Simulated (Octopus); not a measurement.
# AlNH2BrF (SMILES [NH2][Al]([F])[Br]), step by step, part 2 of 3

Octopus 16.4.

## Step 3: The triplet: energy and forces at UPZ81 LDA (scalar, in the pseudopotentials, pseudodojo_pbesol potentials, box margin 3.49998 angstrom, extra states 1, grid spacing 0.170025 angstrom, mix field default) (run 2)

File geometry.xyz:

```xyz
6

N     -0.202100     0.994867    -0.030217
Al     0.239400    -0.687833     0.122283
F      1.384900    -1.133533     1.210283
Br    -0.728900    -2.259133    -1.140917
H      0.200100     1.741967     0.511283
H     -0.893400     1.343667    -0.672717
```

The run is started by

```sh
$ OMP_NUM_THREADS=1 octopus > gs.log
```

What it wrote:

```text
Version                : 16.4
************************** Calculation Mode **************************
Input: [CalculationMode = gs]
Input: [SpinComponents = polarized]
******************************* Space ********************************
Octopus will run in 3 dimension(s).
Octopus will treat the system as periodic in 0 dimension(s).
Input: [AllElectronType = no]
Input: [PseudopotentialSet = pseudodojo_pbesol]
Reading Coordinates from geometry.xyz
****************************** Species *******************************
  Species 'N'
    type             : pseudopotential
    file format      : UPF2
    valence charge   : 5.0
    atomic number    :   7
    form on file     : kleinman-bylander
    lmax             : 1
    llocal           : -1
    projectors per l : 2
    total projectors : 4
    application form : kleinman-bylander
    orbitals         :  4
    bound orbitals   :  4
  Species 'Al'
    type             : pseudopotential
    file format      : UPF2
    valence charge   : 3.0
    atomic number    :  13
    form on file     : kleinman-bylander
    lmax             : 2
    llocal           : -1
    projectors per l : 2
    total projectors : 6
    application form : kleinman-bylander
    orbitals         :  4
    bound orbitals   :  4
  Species 'F'
    type             : pseudopotential
    file format      : UPF2
    valence charge   : 7.0
    atomic number    :   9
    form on file     : kleinman-bylander
    lmax             : 2
    llocal           : -1
    projectors per l : 2
    total projectors : 6
    application form : kleinman-bylander
    orbitals         :  4
    bound orbitals   :  4
  Species 'Br'
    type             : pseudopotential
    file format      : UPF2
    valence charge   : 7.0
    atomic number    :  35
    form on file     : kleinman-bylander
    lmax             : 2
    llocal           : -1
    projectors per l : 2
    total projectors : 6
    application form : kleinman-bylander
    orbitals         :  4
    bound orbitals   :  4
  Species 'H'
    type             : pseudopotential
    file format      : UPF2
    valence charge   : 1.0
    atomic number    :   1
    form on file     : kleinman-bylander
    lmax             : 1
    llocal           : -1
    projectors per l : 2
    total projectors : 4
    application form : kleinman-bylander
    orbitals         :  1
    bound orbitals   :  1
***************************** Symmetries *****************************
Symmetry elements :
Symmetry group    : C1
Input: [CurvMethod = curv_affine]
Input: [DerivativesStencil = stencil_star]
Input: [SymmetrizeDensity = no]
******************************* States *******************************
Total electronic charge  =       24.000
Number of states         =       13
States block-size        =        4
************************** Parallelization ***************************
Info: Octopus will run in *serial*
******************************** Grid ********************************
Simulation Box:
  Type = minimum
  Radius  [A] =   3.500
Main mesh:
  Spacing [A] = ( 0.170, 0.170, 0.170)    volume/point [A^3] =      0.00492
  # inner mesh =      91035
  # total mesh =     130864
  Grid Cutoff [eV] =  1300.765254    Grid Cutoff [Ry] =    95.604491
Input: [StatesPack = yes]
** Warning:
**   The XCFunctional that you selected does not match the one used
**   to generate the pseudopotentials.
Input: [StatesOrthogonalization = cholesky_serial]
**************************** Theory Level ****************************
Input: [TheoryLevel = kohn_sham]
Exchange-correlation:
  Exchange
    Slater exchange (LDA)
  Correlation
    Perdew & Zunger (Modified) (LDA)
****************************** Hartree *******************************
Input: [DressedOrbitals = no]
The chosen Poisson solver is 'interpolating scaling functions'
Input: [FilterPotentials = filter_TS]
Info: Pseudopotential for N
  Radii for localized parts:
    local part     =  1.2 A
    non-local part =  1.1 A
    orbitals       =  4.2 A
Info: Pseudopotential for Al
  Radii for localized parts:
    local part     =  1.3 A
    non-local part =  1.3 A
    orbitals       =  6.8 A
Info: Pseudopotential for F
  Radii for localized parts:
    local part     =  1.2 A
    non-local part =  1.3 A
    orbitals       =  3.5 A
Info: Pseudopotential for Br
  Radii for localized parts:
    local part     =  1.2 A
    non-local part =  1.5 A
    orbitals       =  4.5 A
Info: Pseudopotential for H
  Radii for localized parts:
    local part     =  1.0 A
    non-local part =  0.8 A
    orbitals       =  4.6 A
Input: [RelativisticCorrection = non_relativistic]
Input: [DFTULevel = dft_u_none]
Input: [MagneticConstrain = 0]
****************** Approximate memory requirements *******************
Mesh
  global  :       1.0 MiB
  local   :       4.0 MiB
  total   :       5.0 MiB
States
  real    :      26.0 MiB (par_kpoints + par_states + par_domains)
  complex :      51.9 MiB (par_kpoints + par_states + par_domains)
Info: Generating external potential
      done.
Input: [InteractionTiming = timing_exact]
Info: Octopus initialization completed.
Info: Starting calculation mode.
Info: Allocating ground state wave-functions
      Block       1 contains       4 states:       1 -       4
      Block       2 contains       4 states:       5 -       8
      Block       3 contains       4 states:       9 -      12
      Block       4 contains       1 states:      13 -      13
Info: Ground-state allocation done.
**************************** Eigensolver *****************************
Input: [Eigensolver = cg]
Input: [Preconditioner = pre_filter]
Input: [PreconditionerFilterFactor = 0.5000]
Input: [SubspaceDiagonalization = standard]
Input: [MixField = potential] (what to mix during SCF cycles)
Input: [MixingScheme = broyden]
Info: Mixing uses    4 steps and restarts after   20 steps.
Input: [LCAOStart = lcao_states]
Input: [LCAOScaleFactor = 1.000]
Input: [LCAOMaximumOrbitalRadius = 10.58 A]
Info: Double-precision storage for    12 extra orbitals will be allocated.
Input: [GuessMagnetDensity = ferromagnetic]
Info: Unnormalized total charge =     24.060551
Info: Renormalized total charge =     24.000000
Total Magnetic Moment:
 mz =   8.039797
Local Magnetic Moments (sphere radius [A] =   0.503):
 Ion                    mz
   1         N       0.920935
   2        Al       0.045192
   3         F       0.495381
   4        Br       0.037701
   5         H       0.354837
   6         H       0.361796
Info: Setting up Hamiltonian.
Info: Performing initial LCAO calculation with     18 orbitals.
Info: Getting Hamiltonian matrix elements.
Eigenvalues [eV]
 #st  Spin   Eigenvalue      Occupation
   1   up   -33.475339       1.000000
   1   dn   -31.954137       1.000000
   2   up   -27.369577       1.000000
   2   dn   -22.518238       1.000000
   3   up   -21.617251       1.000000
   3   dn   -20.889896       1.000000
   4   up   -17.817410       1.000000
   4   dn   -14.111169       1.000000
   5   up   -16.597824       1.000000
   5   dn   -13.054289       1.000000
   6   up   -15.361862       1.000000
   6   dn   -12.849021       1.000000
   7   up   -14.307944       1.000000
   7   dn   -12.791991       1.000000
   8   up   -14.294987       1.000000
   8   dn   -12.173048       1.000000
   9   up   -13.076512       1.000000
   9   dn    -9.643324       1.000000
  10   up   -10.485492       1.000000
  10   dn    -8.808202       1.000000
  11   up    -8.931822       1.000000
  11   dn    -8.242961       1.000000
  12   up    -8.930248       1.000000
  12   dn    -8.223401       0.000000
  13   up    -2.549326       1.000000
  13   dn    -1.182594       0.000000
Info: Ground-state restart information will be written to 'restart/gs'.
Info: SCF using real wavefunctions.
Info: Starting SCF iteration.
*********************** SCF CYCLE ITER #    1 ************************
 etot  = -1.63671990E+03 abs_ev   =  7.59E+00 rel_ev   =  2.00E-02
 ediff =        6.01E+01 abs_dens =  7.68E+00 rel_dens =  3.20E-01
Converged eigenvectors: 0
#  State  Spin  Eigenvalue [eV]  Occupation    Error
      1    up      -33.546682    1.000000   ( 2.5E-02)
      1    dn      -32.030037    1.000000   ( 2.6E-02)
      2    up      -28.107934    1.000000   ( 8.9E-02)
      2    dn      -23.048851    1.000000   ( 6.2E-02)
      3    up      -21.687014    1.000000   ( 2.3E-02)
      3    dn      -20.955379    1.000000   ( 2.2E-02)
      4    up      -18.851839    1.000000   ( 1.1E-01)
      5    up      -17.241352    1.000000   ( 7.4E-02)
  [output of 6 eigenvalues skipped: maximum error = 6.7E-02]
      6    dn      -13.032079    1.000000   ( 6.2E-02)
      7    dn      -12.985318    1.000000   ( 2.8E-02)
      8    dn      -12.585647    1.000000   ( 6.5E-02)
     10    up      -10.797022    1.000000   ( 4.5E-02)
      9    dn       -9.953760    1.000000   ( 4.4E-02)
     11    up       -9.103771    1.000000   ( 4.5E-02)
     12    up       -9.084808    1.000000   ( 4.2E-02)
     10    dn       -9.008857    1.000000   ( 4.7E-02)
     11    dn       -8.383048    1.000000   ( 3.9E-02)
     12    dn       -8.374458    0.000000   ( 4.0E-02)
     13    up       -3.334228    1.000000   ( 1.0E-01)
     13    dn       -2.183594    0.000000   ( 1.1E-01)
                                                                  ^
Total Magnetic Moment:
 mz =   2.000000
Local Magnetic Moments (sphere radius [A] =   0.503):
 Ion                    mz
   1         N       0.152581
   2        Al       0.009130
   3         F       0.071993
   4        Br       0.045466
   5         H       0.022867
   6         H       0.024167
*********************** SCF CYCLE ITER #    2 ************************
 etot  = -1.49255791E+03 abs_ev   =  5.04E+01 rel_ev   =  1.53E-01
 ediff =        5.30E+00 abs_dens =  3.31E+00 rel_dens =  1.38E-01
Converged eigenvectors: 0
#  State  Spin  Eigenvalue [eV]  Occupation    Error
      1    dn      -29.414555    1.000000   ( 1.1E-02)
      1    up      -28.921203    1.000000   ( 2.3E-02)
      2    up      -22.691837    1.000000   ( 1.4E-02)
      2    dn      -22.644550    1.000000   ( 3.0E-02)
      3    dn      -21.886399    1.000000   ( 6.9E-03)
      3    up      -20.664552    1.000000   ( 3.2E-02)
      4    dn      -13.885840    1.000000   ( 2.6E-02)
      5    dn      -12.680429    1.000000   ( 6.6E-02)
  [output of 5 eigenvalues skipped: maximum error = 6.1E-02]
      8    dn      -10.658705    1.000000   ( 1.9E-02)
      7    up      -10.596632    1.000000   ( 1.5E-02)
      8    up      -10.536541    1.000000   ( 5.5E-02)
      9    dn      -10.318313    1.000000   ( 1.6E-02)
      9    up      -10.132949    1.000000   ( 3.5E-02)
     10    up       -9.756391    1.000000   ( 4.0E-02)
     11    up       -9.532778    1.000000   ( 1.3E-02)
     10    dn       -9.321459    1.000000   ( 6.4E-03)
     11    dn       -9.077418    1.000000   ( 2.9E-02)
     12    dn       -7.938306    0.000000   ( 4.0E-02)
     12    up       -6.618303    1.000000   ( 6.4E-02)
     13    up       -2.333497    1.000000   ( 4.3E-02)
     13    dn       -1.939651    0.000000   ( 2.2E-02)
                                                                    ^
Total Magnetic Moment:
 mz =   2.000000
Local Magnetic Moments (sphere radius [A] =   0.503):
 Ion                    mz
   1         N       0.243173
   2        Al       0.010825
   3         F       0.016882
   4        Br       0.013677
   5         H      -0.004234
   6         H      -0.003726
[eigenvalue tables of the cycles between left out]
*********************** SCF CYCLE ITER #    3 ************************
 etot  = -1.48462732E+03 abs_ev   =  3.00E+00 rel_ev   =  9.20E-03
 ediff =        2.91E-01 abs_dens =  4.47E-01 rel_dens =  1.86E-02
*********************** SCF CYCLE ITER #    4 ************************
 etot  = -1.51065474E+03 abs_ev   =  4.51E+00 rel_ev   =  1.40E-02
 ediff =        9.56E-01 abs_dens =  2.45E+00 rel_dens =  1.02E-01
*********************** SCF CYCLE ITER #    5 ************************
 etot  = -1.48887630E+03 abs_ev   =  6.71E+00 rel_ev   =  2.13E-02
 ediff =        8.00E-01 abs_dens =  1.64E+00 rel_dens =  6.84E-02
*********************** SCF CYCLE ITER #    6 ************************
 etot  = -1.48598123E+03 abs_ev   =  1.62E-01 rel_ev   =  5.16E-04
 ediff =        1.06E-01 abs_dens =  2.03E-01 rel_dens =  8.47E-03
*********************** SCF CYCLE ITER #    7 ************************
 etot  = -1.46065351E+03 abs_ev   =  3.06E+00 rel_ev   =  9.62E-03
 ediff =        9.31E-01 abs_dens =  2.30E+00 rel_dens =  9.58E-02
*********************** SCF CYCLE ITER #    8 ************************
 etot  = -1.45920709E+03 abs_ev   =  1.74E+00 rel_ev   =  5.51E-03
 ediff =        5.32E-02 abs_dens =  2.30E-01 rel_dens =  9.60E-03
*********************** SCF CYCLE ITER #    9 ************************
 etot  = -1.48965866E+03 abs_ev   =  4.58E-02 rel_ev   =  1.45E-04
 ediff =        1.12E+00 abs_dens =  2.12E+00 rel_dens =  8.84E-02
*********************** SCF CYCLE ITER #   10 ************************
 etot  = -1.48051760E+03 abs_ev   =  6.05E-02 rel_ev   =  1.92E-04
 ediff =        3.36E-01 abs_dens =  8.92E-01 rel_dens =  3.72E-02
*********************** SCF CYCLE ITER #   11 ************************
 etot  = -1.46794151E+03 abs_ev   =  1.17E-01 rel_ev   =  3.70E-04
 ediff =        4.62E-01 abs_dens =  9.09E-01 rel_dens =  3.79E-02
*********************** SCF CYCLE ITER #   12 ************************
 etot  = -1.47749864E+03 abs_ev   =  1.62E-01 rel_ev   =  5.13E-04
 ediff =        3.51E-01 abs_dens =  6.78E-01 rel_dens =  2.82E-02
[... 29 further cycles ...]
*********************** SCF CYCLE ITER #   42 ************************
 etot  = -1.46913516E+03 abs_ev   =  2.85E-04 rel_ev   =  9.00E-07
 ediff =        6.12E-05 abs_dens =  2.09E-04 rel_dens =  8.71E-06
*********************** SCF CYCLE ITER #   43 ************************
 etot  = -1.46913635E+03 abs_ev   =  6.36E-05 rel_ev   =  2.01E-07
 ediff =        4.37E-05 abs_dens =  1.01E-04 rel_dens =  4.22E-06
*********************** SCF CYCLE ITER #   44 ************************
 etot  = -1.46913642E+03 abs_ev   =  3.27E-05 rel_ev   =  1.03E-07
 ediff =        2.58E-06 abs_dens =  5.19E-05 rel_dens =  2.16E-06
*********************** SCF CYCLE ITER #   45 ************************
 etot  = -1.46913593E+03 abs_ev   =  6.22E-05 rel_ev   =  1.96E-07
 ediff =        1.80E-05 abs_dens =  3.21E-04 rel_dens =  1.34E-05
*********************** SCF CYCLE ITER #   46 ************************
 etot  = -1.46913662E+03 abs_ev   =  2.43E-04 rel_ev   =  7.65E-07
 ediff =        2.52E-05 abs_dens =  8.13E-04 rel_dens =  3.39E-05
*********************** SCF CYCLE ITER #   47 ************************
 etot  = -1.46913524E+03 abs_ev   =  7.21E-05 rel_ev   =  2.27E-07
 ediff =        5.06E-05 abs_dens =  4.29E-04 rel_dens =  1.79E-05
*********************** SCF CYCLE ITER #   48 ************************
 etot  = -1.46913581E+03 abs_ev   =  2.66E-05 rel_ev   =  8.38E-08
 ediff =        2.10E-05 abs_dens =  4.33E-04 rel_dens =  1.80E-05
*********************** SCF CYCLE ITER #   49 ************************
 etot  = -1.46913599E+03 abs_ev   =  2.14E-05 rel_ev   =  6.74E-08
 ediff =        6.60E-06 abs_dens =  2.85E-05 rel_dens =  1.19E-06
*********************** SCF CYCLE ITER #   50 ************************
 etot  = -1.46913591E+03 abs_ev   =  3.33E-06 rel_ev   =  1.05E-08
 ediff =        3.08E-06 abs_dens =  4.14E-05 rel_dens =  1.73E-06
*********************** SCF CYCLE ITER #   51 ************************
 etot  = -1.46913593E+03 abs_ev   =  1.46E-05 rel_ev   =  4.62E-08
 ediff =        7.83E-07 abs_dens =  3.18E-05 rel_dens =  1.33E-06
*********************** SCF CYCLE ITER #   52 ************************
 etot  = -1.46913591E+03 abs_ev   =  1.33E-05 rel_ev   =  4.19E-08
 ediff =        8.59E-07 abs_dens =  2.32E-05 rel_dens =  9.69E-07
Converged eigenvectors: 15
#  State  Spin  Eigenvalue [eV]  Occupation    Error
      1    up      -27.973754    1.000000   ( 8.4E-08)
      1    dn      -27.904623    1.000000   ( 6.9E-08)
      2    up      -23.253241    1.000000   ( 6.8E-08)
      2    dn      -22.501991    1.000000   ( 6.6E-08)
      3    up      -20.730710    1.000000   ( 1.0E-07)
      3    dn      -20.396065    1.000000   ( 9.7E-08)
      4    up      -14.154956    1.000000   ( 7.3E-08)
      4    dn      -13.736538    1.000000   ( 8.4E-08)
  [output of 6 eigenvalues skipped: maximum error = 1.0E-07]
      7    dn       -9.561573    1.000000   ( 8.2E-08)
      8    dn       -9.306396    1.000000   ( 8.0E-08)
      9    up       -9.151811    1.000000   ( 8.5E-08)
     10    up       -9.101803    1.000000   ( 9.4E-08)
      9    dn       -8.971026    1.000000   ( 8.5E-08)
     11    up       -8.535896    1.000000   ( 3.3E-07)
     10    dn       -8.200239    1.000000   ( 8.8E-08)
     12    up       -8.074315    1.000000   ( 9.2E-08)
     11    dn       -7.894862    1.000000   ( 8.5E-08)
     12    dn       -7.862010    0.000000   ( 6.4E-08)
     13    up       -2.272313    1.000000   ( 1.5E-07)
     13    dn       -1.657125    0.000000   ( 7.5E-08)
                                                                   ^
Total Magnetic Moment:
 mz =   2.000000
Local Magnetic Moments (sphere radius [A] =   0.503):
 Ion                    mz
   1         N       0.222731
   2        Al       0.006718
   3         F       0.020503
   4        Br       0.023173
   5         H       0.002534
   6         H       0.001520
*********************** SCF CYCLE ITER #   53 ************************
 etot  = -1.46913594E+03 abs_ev   =  2.46E-06 rel_ev   =  7.75E-09
 ediff =        1.19E-06 abs_dens =  3.91E-06 rel_dens =  1.63E-07
Converged eigenvectors: 26
#  State  Spin  Eigenvalue [eV]  Occupation    Error
      1    up      -27.973756    1.000000   ( 4.8E-08)
      1    dn      -27.904621    1.000000   ( 4.8E-08)
      2    up      -23.253241    1.000000   ( 4.6E-08)
      2    dn      -22.501990    1.000000   ( 7.5E-08)
      3    up      -20.730711    1.000000   ( 5.4E-08)
      3    dn      -20.396063    1.000000   ( 9.4E-08)
      4    up      -14.154956    1.000000   ( 5.1E-08)
      4    dn      -13.736537    1.000000   ( 5.0E-08)
  [output of 6 eigenvalues skipped: maximum error = 8.7E-08]
      7    dn       -9.561572    1.000000   ( 6.1E-08)
      8    dn       -9.306394    1.000000   ( 5.7E-08)
      9    up       -9.151812    1.000000   ( 7.3E-08)
     10    up       -9.101804    1.000000   ( 5.0E-08)
      9    dn       -8.971024    1.000000   ( 6.0E-08)
     11    up       -8.535897    1.000000   ( 8.0E-08)
     10    dn       -8.200237    1.000000   ( 7.2E-08)
     12    up       -8.074317    1.000000   ( 5.0E-08)
     11    dn       -7.894861    1.000000   ( 7.6E-08)
     12    dn       -7.862009    0.000000   ( 6.3E-08)
     13    up       -2.272314    1.000000   ( 9.6E-08)
     13    dn       -1.657124    0.000000   ( 9.2E-08)
                                                                   ^
Total Magnetic Moment:
 mz =   2.000000
Local Magnetic Moments (sphere radius [A] =   0.503):
 Ion                    mz
   1         N       0.222730
   2        Al       0.006718
   3         F       0.020503
   4        Br       0.023173
   5         H       0.002534
   6         H       0.001520
Info: SCF converged in   53 iterations
Info: Number of matrix-vector products:      21540
Octopus emitted 1 warning.
```

Run time: 48 s. Hardware: 1 thread of AMD EPYC 9R45 (Zen 5), shared host; peak memory 0.15 GiB.

Run 3 isn't shown in full; the table further down has it.

(Continued in part 3 of 3.)
